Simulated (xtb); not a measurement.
# GFN1-xTB run of C2H8Be2O2 ((HBe-mu-OMe)2)

Aim: the vertical singlet–triplet gap of C2H8Be2O2 ((HBe-mu-OMe)2) at GFN1-xTB, from 2 runs. 

The calculation is run with xtb 6.7.1.

16 further runs of the same task are left out: 16 set aside as unsound or not needed.

### 1 The molecule

C2H8Be2O2 has 14 atoms, charge 0, and is taken as a singlet. The shape comes from GFN2-xTB, which is rough for such elements, and wasn't checked as a minimum.

Bond lengths: Be1–O3 1.574 Å, O3–C4 1.392 Å, O3–Be5 1.582 Å, Be1–O7 1.581 Å, Be5–O7 1.574 Å, O7–C8 1.392 Å, Be1–H2 1.288 Å, Be5–H6 1.288 Å, C4–H9 1.096 Å, C4–H10 1.094 Å, C4–H11 1.093 Å, C8–H12 1.094 Å, C8–H13 1.096 Å, C8–H14 1.093 Å. Some angles: Be1–O3–C4 136.0°, Be1–O3–Be5 88.5°, C4–O3–Be5 135.5°, O3–Be1–O7 91.5°, O3–Be5–O7 91.4°, Be1–O7–Be5 88.5°, Be1–O7–C8 135.5°, Be5–O7–C8 136.0°, H2–Be1–O3 134.2°, H2–Be1–O7 134.3°.

### 2 Energy and forces at GFN1-xTB

Contents of start.xyz:

```xyz
14
start
Be     0.237490    -0.231040     1.050050
H      0.518930    -0.535320     2.269230
O     -1.100530    -0.110300     0.229850
C     -2.459140    -0.222590     0.508950
Be    -0.232330     0.150450    -1.066320
H     -0.503360     0.290980    -2.317410
O      1.100190     0.115980    -0.228620
C      2.455220     0.285390    -0.496210
H     -2.924070     0.768610     0.563830
H     -2.967080    -0.791350    -0.275360
H     -2.611620    -0.727250     1.466100
H      3.052610    -0.424750     0.082540
H      2.777010     1.298240    -0.227150
H      2.656660     0.132950    -1.559480
```

Run with:

```console
$ xtb --grad --json --gfn 1 -- start.xyz > run.log 2> xtb.err
```

Standard output, cut to the lines that bear on the results:

```text
* xtb version 6.7.1
[...]
          :  # basis functions                  40          :
[...]
          :  # electrons                        32          :
[...]
          :  Hamiltonian                  GFN1-xTB          :
[...]
          :  net charge                          0          :
          :  unpaired electrons                  0          :
[...]
   *** convergence criteria satisfied after 9 iterations ***
[...]
         ::                     SUMMARY                     ::
         :::::::::::::::::::::::::::::::::::::::::::::::::::::
         :: total energy             -19.631728859522 Eh    ::
         :: gradient norm              0.011592353448 Eh/a0 ::
         :: HOMO-LUMO gap              7.897162307269 eV    ::
         ::.................................................::
         :: SCC energy               -19.796562680187 Eh    ::
         :: -> electrostatic           0.091197897695 Eh    ::
         :: repulsion energy           0.169341594651 Eh    ::
         :: dispersion energy         -0.004507773986 Eh    ::
         :: halogen bond corr.         0.000000000000 Eh    ::
         :: add. restraining           0.000000000000 Eh    ::
         :: total charge              -0.000000000000 e     ::
         :::::::::::::::::::::::::::::::::::::::::::::::::::::
[...]
        16        2.0000           -0.4141596             -11.2699 (HOMO)
        17                         -0.1239443              -3.3727 (LUMO)
[...]
     #   Z sym  total        # sym  WBO       # sym  WBO       # sym  WBO
 ---------------------------------------------------------------------------
     1   4 Be   2.105 --     2 H    0.945     3 O    0.552     7 O    0.543
     2   1 H    0.964 --     1 Be   0.945
     3   8 O    2.157 --     4 C    0.971     1 Be   0.552     5 Be   0.543
     4   6 C    3.937 --    11 H    0.989    10 H    0.987     9 H    0.984
                             3 O    0.971
     5   4 Be   2.105 --     6 H    0.945     7 O    0.552     3 O    0.543
     6   1 H    0.964 --     5 Be   0.945
     7   8 O    2.157 --     8 C    0.971     5 Be   0.552     1 Be   0.543
     8   6 C    3.937 --    14 H    0.989    12 H    0.987    13 H    0.984
                             7 O    0.971
     9   1 H    1.016 --     4 C    0.984
    10   1 H    1.015 --     4 C    0.987
    11   1 H    1.015 --     4 C    0.989
[...]
          | TOTAL ENERGY              -19.631728859522 Eh   |
          | GRADIENT NORM               0.011592353448 Eh/α |
          | HOMO-LUMO GAP               7.897162307269 eV   |
           -------------------------------------------------
[...]
```

Standard error:

```text
normal termination of xtb
```

Run time: 0.034 s. Hardware: 1 thread of Intel Xeon Platinum 8488C (Sapphire Rapids), shared host.

### 3 The triplet

Contents of mol.xyz:

```xyz
14

Be     0.237490    -0.231040     1.050050
H      0.518930    -0.535320     2.269230
O     -1.100530    -0.110300     0.229850
C     -2.459140    -0.222590     0.508950
Be    -0.232330     0.150450    -1.066320
H     -0.503360     0.290980    -2.317410
O      1.100190     0.115980    -0.228620
C      2.455220     0.285390    -0.496210
H     -2.924070     0.768610     0.563830
H     -2.967080    -0.791350    -0.275360
H     -2.611620    -0.727250     1.466100
H      3.052610    -0.424750     0.082540
H      2.777010     1.298240    -0.227150
H      2.656660     0.132950    -1.559480
```

Run with:

```console
$ xtb --grad --chrg 0 --uhf 2 --gfn 1 -- mol.xyz | tee mol.out
```

Standard output, cut to the lines that bear on the results:

```text
* xtb version 6.7.1
[...]
          :  # basis functions                  40          :
[...]
          :  # electrons                        32          :
[...]
          :  Hamiltonian                  GFN1-xTB          :
[...]
          :  net charge                          0          :
          :  unpaired electrons                  2          :
[...]
   *** convergence criteria satisfied after 27 iterations ***
[...]
         ::                     SUMMARY                     ::
         :::::::::::::::::::::::::::::::::::::::::::::::::::::
         :: total energy             -19.331796529872 Eh    ::
         :: gradient norm              0.072240235681 Eh/a0 ::
         :: HOMO-LUMO gap              0.044939110031 eV    ::
         ::.................................................::
         :: SCC energy               -19.496630350536 Eh    ::
         :: -> electrostatic           0.072106661138 Eh    ::
         :: repulsion energy           0.169341594651 Eh    ::
         :: dispersion energy         -0.004507773986 Eh    ::
         :: halogen bond corr.         0.000000000000 Eh    ::
         :: add. restraining           0.000000000000 Eh    ::
         :: total charge              -0.000000000034 e     ::
         :::::::::::::::::::::::::::::::::::::::::::::::::::::
[...]
        17        0.6292           -0.1175607              -3.1990 (HOMO)
        18        0.2298           -0.1159092              -3.1541 (LUMO)
[...]
          | TOTAL ENERGY              -19.331796529872 Eh   |
          | GRADIENT NORM               0.072240235681 Eh/α |
          | HOMO-LUMO GAP               0.044939110031 eV   |
           -------------------------------------------------
[...]
```

Standard error:

```text
normal termination of xtb
```

Wall time 0.042 s (1 thread of Intel Xeon Platinum 8488C (Sapphire Rapids), shared host).

### 4 Results

At GFN1-xTB:

| quantity | value |
| --- | --- |
| singlet: total energy | -19.63173 Eh |
| singlet: dipole moment | 0.30 D |
| singlet: HOMO energy | -11.27 eV |
| singlet: LUMO energy | -3.37 eV |
| singlet: HOMO–LUMO gap | 7.90 eV |
| singlet: dispersion energy | -11.84 kJ/mol |
| singlet: largest force on an atom | 0.220 eV/Å |
| triplet: total energy | -19.33180 Eh |
| triplet: dipole moment | 0.34 D |
| triplet: HOMO energy (partly filled) | -3.20 eV |
| triplet: LUMO energy | -3.15 eV |
| triplet: dispersion energy | -11.84 kJ/mol |
| triplet: largest force on an atom | 2.446 eV/Å |
| vertical energy of the triplet above the singlet | 8.162 eV |

The method runs without spin polarisation, so open shells lack the exchange term that lowers high spin: such gaps come out too high and can have the wrong sign. At this shape the triplet lies 8.16 eV (787 kJ/mol) above the singlet.
